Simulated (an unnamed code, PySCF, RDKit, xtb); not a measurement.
# C2H3BrCuF: from the formula to a structure

Only the formula C2H3BrCuF is given. Aim: find the structure of lowest free energy at 298.15 K, then its properties.

The funnel: GFN2-xTB relaxations, single points with a density functional, relaxations at PBE0-D3(BJ)/def2-SVP, harmonic vibrations, and a last energy at a higher level. All values are calculated.

7 further runs of the same task are left out: 7 set aside as unsound or not needed.

### Step 1. Possible bonding patterns

All bonding patterns within simple valence rules are listed by program: one Lewis structure each, at most two rings and one unusual centre or charged pair. O–O, O–halogen and N–halogen bonds and N–N–N chains are not drawn. That gives 12 candidates.

```
label                 SMILES     spin
 c264    F[C@H](Br)[CH2][Cu]  singlet
 c302      C[C+](F)[Cu-][Br]  singlet
 c321     F[CH+][Cu-][CH2]Br  singlet
 c378        F[C@H]([Cu])CBr  singlet
 c478  [CH2+][Cu-][C@H](F)Br  singlet
 c488     F[CH2][Cu-][CH+]Br  singlet
 c575        FC[C@H]([Cu])Br  singlet
 c704       [F][Cu-][CH+]CBr  singlet
 c739      C[C+](Br)[Cu-][F]  singlet
 c885       C[C@](F)([Cu])Br  singlet
 c910       FC[CH+][Cu-][Br]  singlet
 c978    [CH3][Cu-][C+](F)Br  singlet
```

Candidates are built by distance geometry, with a force field where one applies, in up to four conformers (letters a to d). 16 starts with atoms placed at random are added, to find patterns that the rules miss.

### Step 2. First filter: tight binding

All 38 starts are relaxed the same way. One of them, c631 (atoms placed at random), in full:

File start.xyz:

```xyz
8
c631
C     -0.206570     0.692960    -1.243230
C      0.020820     0.939400     1.295510
Br     0.486990    -0.803720     0.188060
Cu    -1.748950     0.149120    -0.377930
F      1.713660     0.811610    -1.037700
H      0.724640    -0.624440     2.054370
H     -1.183270    -1.586550    -0.695780
H     -0.242760     1.941700    -0.311520
```

The run is started by

```bash
$ xtb start.xyz --gfn 2 --opt
```

What it wrote (excerpt; [...] marks lines left out):

```text
* xtb version 6.7.1
[...]
          :  # basis functions                  35          :
[...]
          :  # electrons                        36          :
[...]
          :  Hamiltonian                  GFN2-xTB          :
[...]
          :  net charge                          0          :
          :  unpaired electrons                  0          :
[...]
   *** convergence criteria satisfied after 30 iterations ***
[...]
   *** GEOMETRY OPTIMIZATION CONVERGED AFTER 39 ITERATIONS ***
[...]
   *** convergence criteria satisfied after 5 iterations ***
[...]
         ::                     SUMMARY                     ::
         :::::::::::::::::::::::::::::::::::::::::::::::::::::
         :: total energy             -18.318202453515 Eh    ::
         :: gradient norm              0.000700631880 Eh/a0 ::
         :: HOMO-LUMO gap              0.101285944891 eV    ::
         ::.................................................::
         :: SCC energy               -18.374687428666 Eh    ::
         :: -> isotropic ES            0.010039320396 Eh    ::
         :: -> anisotropic ES          0.002097788505 Eh    ::
         :: -> anisotropic XC         -0.063575730844 Eh    ::
         :: -> dispersion             -0.005098152862 Eh    ::
         :: repulsion energy           0.056484975152 Eh    ::
         :: add. restraining           0.000000000000 Eh    ::
         :: total charge               0.000000000000 e     ::
         :::::::::::::::::::::::::::::::::::::::::::::::::::::
[...]
        18        1.8108           -0.3758515             -10.2274 (HOMO)
        19        0.3197           -0.3721293             -10.1262 (LUMO)
[...]
          | TOTAL ENERGY              -18.318202453515 Eh   |
          | GRADIENT NORM               0.000700631880 Eh/α |
          | HOMO-LUMO GAP               0.101285944891 eV   |
           -------------------------------------------------
[...]
```

### Step 3. What the search left

34 of the 38 relaxations converged; 6 ended on a minimum already found. 28 distinct structures remain, the lowest 22 here:

```
label   start               SMILES after     spin  energy (kcal/mol)           note
c302a   drawn    [CH3][C]([F])[Cu][Br] ‡  singlet                0.0               
 c550  random   [F][CH]1[CuH][CH]1[Br] ‡  singlet                0.8               
c739a   drawn    [CH3][C]([Br])[Cu][F] ‡  singlet                8.1               
 c380  random  [Br][Cu]1[CH][CH]1.[FH] ‡  singlet               10.5     fell apart
c910a   drawn     [F][CH2][CH][Cu][Br] ‡  singlet               12.9               
 c922  random    [CH][CH].[F][CuH][Br] ‡  singlet               15.1     fell apart
c478a   drawn        F[C@H](Br)[CH2][Cu]  singlet               18.7  bonds changed
c264a   drawn        F[C@H](Br)[CH2][Cu]  singlet               19.2               
c704a   drawn     [F][Cu][CH][CH2][Br] ‡  singlet               19.7               
c575a   drawn            FC[C@H]([Cu])Br  singlet               20.4               
c378a   drawn            F[C@H]([Cu])CBr  singlet               22.2               
c885a   drawn           C[C@](F)([Cu])Br  singlet               22.7               
 c150  random   [F][C]([CuH])[CH2][Br] ‡  singlet               22.9               
c378b   drawn            F[C@H]([Cu])CBr  singlet               23.2               
 c029  random   [F][C]([CuH])[CH2][Br] ‡  singlet               23.7               
c575b   drawn            FC[C@H]([Cu])Br  singlet               23.8               
c378c   drawn            F[C@H]([Cu])CBr  singlet               24.5               
 c383  random    [BrH].[F][C][CH][CuH] ‡  singlet               29.6     fell apart
 c930  random    [BrH].[F][C][CH][CuH] ‡  singlet               31.9     fell apart
 c919  random   [F][CH]([Br])[CH][CuH] ‡  singlet               32.0               
 c384  random    [CH][C][F].[CuH2][Br] ‡  singlet               36.0     fell apart
 c166  random    [BrH].[F][CH][CH][Cu] ‡  singlet               38.9     fell apart
```

‡ marks the bonded skeleton alone, with all bonds drawn single: no Lewis structure was assigned that passes a check against the bond lengths.

### Step 4. Single points on the low minima

A choice of the minima (the low ones first, few conformers of a pattern, up to a cap) and the lowest that fell apart get a single point at r2SCAN-D4/def2-SVP on the tight-binding geometry, and one at HF/STO-3G for comparison. The lowest singlets are also tried as triplets at the same geometry (label ending in t). Within 40 kcal/mol but not screened, among others: c378c. The first, c302a:

File input.yaml:

```yaml
crystal:
  periodic: [false, false, false]
  atoms:
    - {symbol: C, position_ang: [-0.375016, 0.403247, 0.686600]}
    - {symbol: C, position_ang: [0.653121, -0.610815, 1.003390]}
    - {symbol: Br, position_ang: [3.413610, -2.184890, -1.516415]}
    - {symbol: Cu, position_ang: [1.932337, -1.351638, -0.133967]}
    - {symbol: F, position_ang: [0.527906, -0.957156, 2.292370]}
    - {symbol: H, position_ang: [-1.361513, -0.065358, 0.776702]}
    - {symbol: H, position_ang: [-0.358650, 1.198627, 1.437530]}
    - {symbol: H, position_ang: [-0.258959, 0.813907, -0.311028]}
basis:
  gaussian:
    orbitals: def2-SVP
hamiltonian:
  xc: r2scan
  dispersion: d4
scf:
  lower_state_search: off
```

The run is started by

```bash
$ dft run input.yaml --threads 2 --pin off --max-ram 4350MiB --events-out events.jsonl --progress --plain --runs-dir runs
```

What it wrote (excerpt; [...] marks lines left out):

```text
Warning: RAYON_NUM_THREADS=2 ignored (pool sized by the plan → 2); use --threads N
Functional definition: r2SCAN
  name "r2SCAN"
[...]
1367 factors; their error is unknown
[...]
mean field -119505.82335854 eV, -4391.7580044700 hartree, gradient 5.1e-6 eV, S^2 0.000000; 0 other end points of the search recorded, 0 dependent functions left out
reference -119505.82337745 eV, -4391.7580051650 hartree; 44, 44 occupied and 76, 76 virtual orbitals, 1367 factors
Total energy: -119505.86336550 eV, -4391.7594746985 hartree
Checks for a lower state left out: stability, starts, cluster_reference, orbital_swaps, neighbouring_geometries, increment
```

It took 3.3 s on 2 threads of Arm Neoverse V1, shared host.

Relative energies in kcal/mol, each column from its lowest structure that stays in one piece:

```
 label                     SMILES     spin  GFN2-xTB  HF/STO-3G  r2SCAN-D4/def2-SVP
 c302a    [CH3][C]([F])[Cu][Br] ‡  singlet       0.0        0.0                 0.0
  c380  [Br][Cu]1[CH][CH]1.[FH] ‡  singlet      10.5       89.8                 7.9
 c910a     [F][CH2][CH][Cu][Br] ‡  singlet      12.9        2.0                19.1
 c739a    [CH3][C]([Br])[Cu][F] ‡  singlet       8.1       47.5                26.0
 c478a        F[C@H](Br)[CH2][Cu]  singlet      18.7       14.2                29.9
 c264a        F[C@H](Br)[CH2][Cu]  singlet      19.2       11.5                30.6
 c885a           C[C@](F)([Cu])Br  singlet      22.7       19.9                32.9
 c575b            FC[C@H]([Cu])Br  singlet      23.8       19.4                34.7
 c575a            FC[C@H]([Cu])Br  singlet      20.4       17.7                35.2
 c378a            F[C@H]([Cu])CBr  singlet      22.2       22.7                38.1
 c378b            F[C@H]([Cu])CBr  singlet      23.2       20.9                38.3
c302at    [CH3][C]([F])[Cu][Br] ‡  triplet         –          –                39.8
 c704a     [F][Cu][CH][CH2][Br] ‡  singlet      19.7       45.6                41.6
  c550   [F][CH]1[CuH][CH]1[Br] ‡  singlet       0.8       59.1                42.0
c910at     [F][CH2][CH][Cu][Br] ‡  triplet         –          –                47.8
c739at    [CH3][C]([Br])[Cu][F] ‡  triplet         –          –                54.8
  c029   [F][C]([CuH])[CH2][Br] ‡  singlet      23.7       48.5                67.9
  c150   [F][C]([CuH])[CH2][Br] ‡  singlet      22.9       50.1                68.0
  c919   [F][CH]([Br])[CH][CuH] ‡  singlet      32.0       64.7                79.5
```

‡ marks the bonded skeleton alone, with all bonds drawn single: no Lewis structure was assigned that passes a check against the bond lengths.

Measured from c302a, GFN2-xTB misplaces c919 by 47 kcal/mol against r2SCAN-D4/def2-SVP, so minima dropped on its energies alone could hide the lowest isomer.

### Step 5. Relaxing the best candidates

3 candidates are relaxed at PBE0-D3(BJ)/def2-SVP (chosen among the lowest in one piece). The first, c302a:

input.yaml: that of step 4 with these lines changed.

```diff
@@ -12,8 +12,6 @@
 basis:
-  gaussian:
-    orbitals: def2-SVP
-hamiltonian:
-  xc: r2scan
-  dispersion: d4
-scf:
-  lower_state_search: off
+  gaussian: {orbitals: def2-SVP}
+scf: {lower_state_search: off}
+magnetization: {spin_polarized: false, initial_magnetization: 0}
+hamiltonian: {xc: {name: PBE0}, dispersion: d3bj}
+relax: {f_tol: 0.003}
```

The run is started by

```bash
$ dft run input.yaml --threads 2 --pin off --max-ram 4350MiB --events-out events.jsonl --progress --plain --runs-dir runs
```

What it wrote (excerpt; [...] marks lines left out):

```text
Warning: RAYON_NUM_THREADS=2 ignored (pool sized by the plan → 2); use --threads N
[...]
Functional definition: PBE0
  name "PBE0"
[...]
1338 factors; integrals over basis functions are off by at most 3.0e-4 eV
[...]
mean field -119488.58216048 eV, -4391.1244021279 hartree, gradient 2.7e-6 eV, S^2 0.000000; 0 other end points of the search recorded, 0 dependent functions left out
[...]
Atom 4 at     0.725424    -0.745907     2.350224 Å, force     0.000427    -0.000145     0.000064 eV/Å
Atom 5 at    -1.212151    -0.234948     0.387808 Å, force    -0.001048    -0.000655    -0.000220 eV/Å
Atom 6 at    -0.705671     1.022945     1.561070 Å, force    -0.000519     0.000438     0.000604 eV/Å
Atom 7 at    -0.094054     1.010611    -0.161423 Å, force     0.000013    -0.000013    -0.000103 eV/Å
Dipole moment:    -1.082364     0.779537     0.690635 e Å
Checks for a lower state left out: stability, starts, cluster_reference, orbital_swaps, neighbouring_geometries, increment
```

Run time: 89 s. Hardware: 2 threads of Arm Neoverse V1, shared host.

Energy change by step (eV): 0.0000, -0.0369, -0.0441, -0.0439, -0.0445, -0.0449, -0.0448, -0.0464, -0.0477, -0.0469, -0.0488, -0.0488, -0.0495, -0.0502, -0.0507, -0.0509, -0.0511, -0.0514, -0.0512, -0.0514, -0.0516, -0.0516, -0.0517, -0.0517, -0.0517.

After the run. Bond lengths: C1–C2 1.471 Å, C2–Cu4 1.848 Å, Br3–Cu4 2.225 Å, C2–F5 1.304 Å, C1–H6 1.109 Å, C1–H7 1.101 Å, C1–H8 1.099 Å. Angles: C1–C2–Cu4 127.0°, C1–C2–F5 110.4°, Cu4–C2–F5 122.5°, C2–Cu4–Br3 177.0°, C2–C1–H6 105.2°, C2–C1–H7 113.5°, C2–C1–H8 110.8°, H6–C1–H7 108.5°, H6–C1–H8 105.8°, H7–C1–H8 112.4°.

### Step 6. After refinement

```
label     spin  r2SCAN-D4/def2-SVP (kcal/mol)  PBE0-D3(BJ)/def2-SVP, relaxed (kcal/mol)  time
c302a  singlet                            0.0                                       0.0  89 s
c910a  singlet                           19.1                                      19.4  35 s
c739a  singlet                           26.0                                      28.8  60 s
```

c302a: Bond lengths: C1–C2 1.471 Å, C2–Cu4 1.848 Å, Br3–Cu4 2.225 Å, C2–F5 1.304 Å, C1–H6 1.109 Å, C1–H7 1.101 Å, C1–H8 1.099 Å. Angles: C1–C2–Cu4 127.0°, C1–C2–F5 110.4°, Cu4–C2–F5 122.5°, C2–Cu4–Br3 177.0°, C2–C1–H6 105.2°, C2–C1–H7 113.5°, C2–C1–H8 110.8°, H6–C1–H7 108.5°, H6–C1–H8 105.8°, H7–C1–H8 112.4°.

c910a: Bond lengths: C1–C2 1.445 Å, C2–Cu4 1.822 Å, Br3–Cu4 2.226 Å, C1–F5 1.356 Å, C1–H6 1.115 Å, C1–H7 1.115 Å, C2–H8 1.106 Å. Angles: C1–C2–Cu4 125.9°, C2–C1–F5 115.3°, C2–Cu4–Br3 178.9°, C1–C2–H8 109.4°, Cu4–C2–H8 124.7°, C2–C1–H6 108.3°, C2–C1–H7 108.3°, F5–C1–H6 109.8°, F5–C1–H7 109.8°, H6–C1–H7 104.8°.

c739a: Bond lengths: C1–C2 1.474 Å, C2–Br3 1.860 Å, C2–Cu4 1.809 Å, Cu4–F5 1.748 Å, C1–H6 1.109 Å, C1–H7 1.102 Å, C1–H8 1.100 Å. Angles: C1–C2–Br3 113.2°, C1–C2–Cu4 128.0°, Br3–C2–Cu4 118.8°, C2–Cu4–F5 178.8°, C2–C1–H6 105.5°, C2–C1–H7 109.6°, C2–C1–H8 116.1°, H6–C1–H7 104.9°, H6–C1–H8 108.6°, H7–C1–H8 111.4°.

### Step 7. Vibrations and thermal terms

The lowest few in one piece go on as finalists. Harmonic vibrations at PBE0-D3(BJ)/def2-SVP test each finalist and give the zero-point energy and the thermal terms. The first, c302a:

File input.yaml:

```yaml
basis:
  gaussian:
    orbitals: def2-SVP
crystal:
  periodic: [false, false, false]
  atoms:
    - {symbol: C, position_ang: [-0.368126, 0.406102, 0.714466]}
    - {symbol: C, position_ang: [0.712983, -0.527169, 1.064685]}
    - {symbol: Br, position_ang: [3.231969, -2.322540, -1.584290]}
    - {symbol: Cu, position_ang: [1.882462, -1.363170, -0.097358]}
    - {symbol: F, position_ang: [0.725424, -0.745907, 2.350224]}
    - {symbol: H, position_ang: [-1.212151, -0.234948, 0.387808]}
    - {symbol: H, position_ang: [-0.705671, 1.022945, 1.561070]}
    - {symbol: H, position_ang: [-0.094054, 1.010611, -0.161423]}
total_charge: 0
hamiltonian:
  xc: pbe0
  dispersion: d3bj
scf:
  lower_state_search: off
phonons: {}
```

The run is started by

```bash
$ dft run input.yaml --threads 2 --pin off --max-ram 4350MiB --events-out events.jsonl --progress --plain --runs-dir runs
```

What it wrote (excerpt; [...] marks lines left out):

```text
Warning: RAYON_NUM_THREADS=2 ignored (pool sized by the plan → 2); use --threads N
[... 2 set-up lines as earlier in the session ...]
[...]
1340 factors; integrals over basis functions are off by at most 3.5e-4 eV
[...]
mean field -119488.63290985 eV, -4391.1262671328 hartree, gradient 2.6e-6 eV, S^2 0.000000; 0 other end points of the search recorded, 0 dependent functions left out
[...]
Atom 6 at    -0.705671     1.022945     1.561070 Å, force    -0.000511     0.000441     0.000617 eV/Å
Atom 7 at    -0.094054     1.010611    -0.161423 Å, force     0.000002    -0.000015    -0.000084 eV/Å
Dipole moment:    -1.082363     0.779536     0.690634 e Å
Vibrations: 55.27 61.75 79.24 231.33 238.77 378.62 409.69 586.31 843.79 968.90 1183.16 1301.64 1339.70 1398.14 1443.90 3025.22 3125.93 3191.82 cm⁻¹, zero-point energy 1.231361 eV
Checks for a lower state left out: stability, starts, cluster_reference, orbital_swaps, neighbouring_geometries, increment
```

It took 2.4 min on 2 threads of Arm Neoverse V1, shared host.

### Step 8. Zero-point energy and free-energy terms

At 298.15 K and 1 atm, ideal gas, rigid rotor and harmonic oscillator:

```
label                   SMILES     spin  point group  lowest mode (cm⁻¹)  zero-point (kcal/mol)  G − E (kcal/mol)
c302a  [CH3][C]([F])[Cu][Br] ‡  singlet           C1                  55                   28.4               6.4
c910a   [F][CH2][CH][Cu][Br] ‡  singlet           Cs                  50                   28.3               6.8
c739a  [CH3][C]([Br])[Cu][F] ‡  singlet           C1                  75                   27.9               6.0
```

Chiral structures get −RT ln 2 for their mirror image.

‡ marks the bonded skeleton alone, with all bonds drawn single: no Lewis structure was assigned that passes a check against the bond lengths.

### Step 9. The final energy

Each finalist gets a single point at CCSD(T)/def2-SVP + MP2/def2-TZVPP - MP2/def2-SVP.

c302a, CCSD(T)/def2-SVP:

input.yaml: that of step 7 with these lines changed.

```diff
@@ -1,4 +1 @@
-basis:
-  gaussian:
-    orbitals: def2-SVP
 crystal:
@@ -14,8 +11,4 @@
     - {symbol: H, position_ang: [-0.094054, 1.010611, -0.161423]}
-total_charge: 0
-hamiltonian:
-  xc: pbe0
-  dispersion: d3bj
-scf:
-  lower_state_search: off
-phonons: {}
+basis:
+  gaussian: {orbitals: def2-SVP}
+correlation: {method: ccsd_t, frozen_orbitals: {C: 1, Cu: 5, F: 1, H: 0, Br: 9}}
```

The run is started by

```bash
$ dft run input.yaml --threads 2 --pin off --max-ram 4350MiB --events-out events.jsonl --progress --plain --runs-dir runs
```

What it wrote (excerpt; [...] marks lines left out):

```text
Warning: RAYON_NUM_THREADS=2 ignored (pool sized by the plan → 2); use --threads N
Functional definition: HF
  name "HF"
[...]
1229 factors; integrals over basis functions are off by at most 1.4e-3 eV
[...]
mean field -119391.98187525 eV, -4387.5744071236 hartree, gradient 1.5e-6 eV, S^2 0.000000; 0 other end points of the search recorded, 0 dependent functions left out
17 core orbitals not correlated: weight in the atoms' cores, before any rotation towards them, 1.000 or more for the frozen orbitals, at most 0.000 for the correlated occupied ones
reference -119391.98187525 eV, -4387.5744071236 hartree; 27, 27 occupied and 76, 76 virtual orbitals, 1229 factors
second order -29.73353136 eV of doubles, -0.00000000 eV of singles
cycle   1  -27.36493967 eV  change     2.4e0 eV  update   2.7e-1
[...]
cycle  15  -29.09653078 eV  change    5.2e-5 eV  update   2.1e-5
perturbative correction -1.07858824 eV, -0.0396373867 hartree
Total energy: -119422.15699427 eV, -4388.6833222942 hartree
```

Run time: 43 s. Hardware: 2 threads of Arm Neoverse V1, shared host; peak memory 0.74 GiB.

### Step 10. c302a at MP2/def2-TZVPP

input.yaml: that of step 9 with these lines changed.

```diff
@@ -12,3 +12,6 @@
 basis:
-  gaussian: {orbitals: def2-SVP}
-correlation: {method: ccsd_t, frozen_orbitals: {C: 1, Cu: 5, F: 1, H: 0, Br: 9}}
+  gaussian:
+    orbitals: def2-TZVPP
+correlation:
+  method: mp2
+  frozen_orbitals: {C: 1, Cu: 5, F: 1, H: 0, Br: 9}
```

The run is started by

```bash
$ dft run input.yaml --threads 2 --pin off --max-ram 4350MiB --events-out events.jsonl --progress --plain --runs-dir runs
```

What it wrote (excerpt; [...] marks lines left out):

```text
Warning: RAYON_NUM_THREADS=2 ignored (pool sized by the plan → 2); use --threads N
[... 2 set-up lines as earlier in the session ...]
[...]
1614 factors; integrals over basis functions are off by at most 8.3e-4 eV
[...]
mean field -119412.72304649 eV, -4388.3366311076 hartree, gradient 2.3e-6 eV, S^2 0.000000; 0 other end points of the search recorded, 0 dependent functions left out
17 core orbitals not correlated: weight in the atoms' cores, before any rotation towards them, 1.000 or more for the frozen orbitals, at most 0.000 for the correlated occupied ones
reference -119412.72304649 eV, -4388.3366311076 hartree; 27, 27 occupied and 203, 203 virtual orbitals, 1614 factors
second order -47.27883773 eV of doubles, -0.00000000 eV of singles
Total energy: -119460.00188421 eV, -4390.0740963474 hartree
```

Run time: 11 s. Hardware: 2 threads of Arm Neoverse V1, shared host; peak memory 0.68 GiB.

### Step 11. c910a at CCSD(T)/def2-SVP

File input.yaml:

```yaml
crystal:
  periodic: [false, false, false]
  atoms:
    - {symbol: C, position_ang: [-1.822685, -0.044148, -0.052094]}
    - {symbol: C, position_ang: [-0.750827, -0.968964, -0.342986]}
    - {symbol: Br, position_ang: [2.162215, -0.478681, -3.109914]}
    - {symbol: Cu, position_ang: [0.552810, -0.732269, -1.593574]}
    - {symbol: F, position_ang: [-1.827462, 1.089570, -0.796795]}
    - {symbol: H, position_ang: [-1.776650, 0.215921, 1.030875]}
    - {symbol: H, position_ang: [-2.791955, -0.580641, -0.175242]}
    - {symbol: H, position_ang: [-0.839798, -1.853051, 0.315157]}
basis:
  gaussian:
    orbitals: def2-SVP
correlation:
  method: ccsd_t
  frozen_orbitals: {C: 1, Cu: 5, F: 1, H: 0, Br: 9}
```

The run is started by

```bash
$ dft run input.yaml --threads 2 --pin off --max-ram 4350MiB --events-out events.jsonl --progress --plain --runs-dir runs
```

What it wrote (excerpt; [...] marks lines left out):

```text
Warning: RAYON_NUM_THREADS=2 ignored (pool sized by the plan → 2); use --threads N
[... 2 set-up lines as earlier in the session ...]
[...]
1232 factors; integrals over basis functions are off by at most 1.1e-3 eV
[...]
mean field -119391.10989418 eV, -4387.5423624102 hartree, gradient 2.9e-6 eV, S^2 0.000000; 1 other end points of the search recorded, 0 dependent functions left out
17 core orbitals not correlated: weight in the atoms' cores, before any rotation towards them, 1.000 or more for the frozen orbitals, at most 0.000 for the correlated occupied ones
reference -119391.10989418 eV, -4387.5423624102 hartree; 27, 27 occupied and 76, 76 virtual orbitals, 1232 factors
second order -29.62264419 eV of doubles, -0.00000000 eV of singles
cycle   1  -27.16494065 eV  change     2.5e0 eV  update   3.0e-1
[...]
cycle  16  -29.08529472 eV  change    2.1e-5 eV  update   1.7e-5
perturbative correction -1.15676713 eV, -0.0425104080 hartree
Total energy: -119421.35195603 eV, -4388.6537376843 hartree
```

It took 46 s on 2 threads of Arm Neoverse V1, shared host; peak memory 0.75 GiB.

[end of part 1 of 2]
